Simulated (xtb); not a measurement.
**GFN1-xTB run of C3H7AlBr− (SMILES C=[CH][AlH-]([CH3])[Br])**

Aim: an optimisation with harmonic vibrations of C3H7AlBr−. 

The calculation is run with xtb 6.7.1.

2 further runs of the same task are left out: 2 set aside as unsound or not needed.

## Step 1: The structure to begin with

C3H7AlBr− has 12 atoms, charge -1, and is taken as a singlet. As SMILES, `C=[CH][AlH-]([CH3])[Br]`. All atoms were displaced at random from a relaxed shape. The run starts from this shape.

Bond lengths: C1–C2 1.235 Å, C2–Al3 1.987 Å, Al3–C4 2.109 Å, Al3–Br5 2.400 Å, C1–H6 1.072 Å, C1–H7 1.068 Å, C2–H8 1.191 Å, Al3–H9 1.657 Å, C4–H10 1.066 Å, C4–H11 1.151 Å, C4–H12 1.085 Å. Some angles: C1–C2–Al3 128.7°, C2–Al3–C4 110.4°, C2–Al3–Br5 112.6°, C4–Al3–Br5 102.3°, C1–C2–H8 119.0°, Al3–C2–H8 110.3°, C2–C1–H6 125.0°, C2–C1–H7 118.3°, C2–Al3–H9 113.6°, C4–Al3–H9 110.1°.

## Step 2: An optimisation with harmonic vibrations at GFN1-xTB

File detailed.inp:

```
$chrg -1
$spin 0
$end
```

File start.xyz:

```xyz
12
start
C     -2.153890    -0.043140     0.316220
C     -1.112660    -0.159060     0.970120
Al     0.700160     0.541510     0.554470
C      1.523540    -0.480900    -1.095800
Br     0.655370     2.812750    -0.220790
H     -3.098780    -0.474410     0.581710
H     -2.076780     0.210950    -0.718380
H     -1.182290    -0.471450     2.116970
H      1.744340     0.484610     1.839780
H      0.848550    -0.514250    -1.920450
H      2.560350    -0.191750    -1.504380
H      1.646000    -1.543220    -0.912190
```

On the command line:

```bash
xtb start.xyz --input detailed.inp --gfn 1 --ohess extreme > start.out 2> xtb.err
```

The program printed:

```text
* xtb version 6.7.1
[...]
          :  # basis functions                  46          :
[...]
          :  # electrons                        30          :
[...]
          :  Hamiltonian                  GFN1-xTB          :
[...]
          :  net charge                         -1          :
          :  unpaired electrons                  0          :
[...]
   *** convergence criteria satisfied after 13 iterations ***
[...]
   *** GEOMETRY OPTIMIZATION CONVERGED AFTER 67 ITERATIONS ***
[...]
   *** convergence criteria satisfied after 3 iterations ***
[...]
         ::                     SUMMARY                     ::
         :::::::::::::::::::::::::::::::::::::::::::::::::::::
         :: total energy             -15.542123601945 Eh    ::
         :: gradient norm              0.000016271422 Eh/a0 ::
         :: HOMO-LUMO gap              4.185982505316 eV    ::
         ::.................................................::
         :: SCC energy               -15.696229110496 Eh    ::
         :: -> electrostatic           0.102266703231 Eh    ::
         :: repulsion energy           0.158561867601 Eh    ::
         :: dispersion energy         -0.004456359050 Eh    ::
         :: halogen bond corr.         0.000000000000 Eh    ::
         :: add. restraining           0.000000000000 Eh    ::
         :: total charge              -1.000000000000 e     ::
         :::::::::::::::::::::::::::::::::::::::::::::::::::::
[...]
        15        2.0000           -0.2132675              -5.8033 (HOMO)
        16                         -0.0594355              -1.6173 (LUMO)
[...]
 projected vibrational frequencies (cm⁻¹)
eigval :       -0.00    -0.00    -0.00     0.00     0.00     0.00
eigval :       51.20    84.51   107.94   130.77   150.75   261.52
eigval :      351.50   370.93   458.96   496.57   528.61   555.58
eigval :      638.64   672.51   879.89   977.50  1063.93  1269.88
eigval :     1278.98  1421.11  1475.81  1485.92  1491.03  1629.61
eigval :     2897.94  2905.80  2921.30  2938.05  2952.39  3032.38
 reduced masses (amu)
   1: 36.22   2: 30.60   3: 40.66   4: 54.80   5: 50.37   6: 19.82   7:  9.29   8: 25.44
[...]
         ::                  THERMODYNAMIC                  ::
         :::::::::::::::::::::::::::::::::::::::::::::::::::::
         :: total free energy         -15.496070580145 Eh   ::
         ::.................................................::
         :: total energy              -15.542123601945 Eh   ::
         :: zero point energy           0.080832831888 Eh   ::
         :: G(RRHO) w/o ZPVE           -0.034779810088 Eh   ::
         :: G(RRHO) contrib.            0.046053021800 Eh   ::
         :::::::::::::::::::::::::::::::::::::::::::::::::::::
[...]
          | TOTAL ENERGY              -15.542123601945 Eh   |
          | TOTAL ENTHALPY            -15.451394436857 Eh   |
          | TOTAL FREE ENERGY         -15.496070580145 Eh   |
          | GRADIENT NORM               0.000016271219 Eh/α |
[...]
```

Standard error:

```text
normal termination of xtb
```

It took 3.8 s on 1 thread of Intel Xeon at 2.50GHz (Skylake/Cascade Lake), shared host.

## Step 3: What came out

At GFN1-xTB:

```
                   quantity          value
    total energy at the end   -15.54212 Eh
                HOMO energy       -5.80 eV
                LUMO energy       -1.62 eV
              HOMO–LUMO gap        4.19 eV
          dispersion energy  -11.70 kJ/mol
 lowest harmonic wavenumber        51 cm⁻¹
highest harmonic wavenumber      3032 cm⁻¹
          zero-point energy   212.2 kJ/mol
```

At the final geometry: Bond lengths: C1–C2 1.335 Å, C2–Al3 2.043 Å, Al3–C4 2.044 Å, Al3–Br5 2.367 Å, C1–H6 1.096 Å, C1–H7 1.089 Å, C2–H8 1.103 Å, Al3–H9 1.606 Å, C4–H10 1.101 Å, C4–H11 1.101 Å, C4–H12 1.099 Å. Some angles: C1–C2–Al3 131.2°, C2–Al3–C4 110.2°, C2–Al3–Br5 109.3°, C4–Al3–Br5 108.1°, C1–C2–H8 112.9°, Al3–C2–H8 115.9°, C2–C1–H6 123.7°, C2–C1–H7 122.8°, C2–Al3–H9 107.9°, C4–Al3–H9 112.9°. All 30 modes are real, so the shape is a minimum at this level.
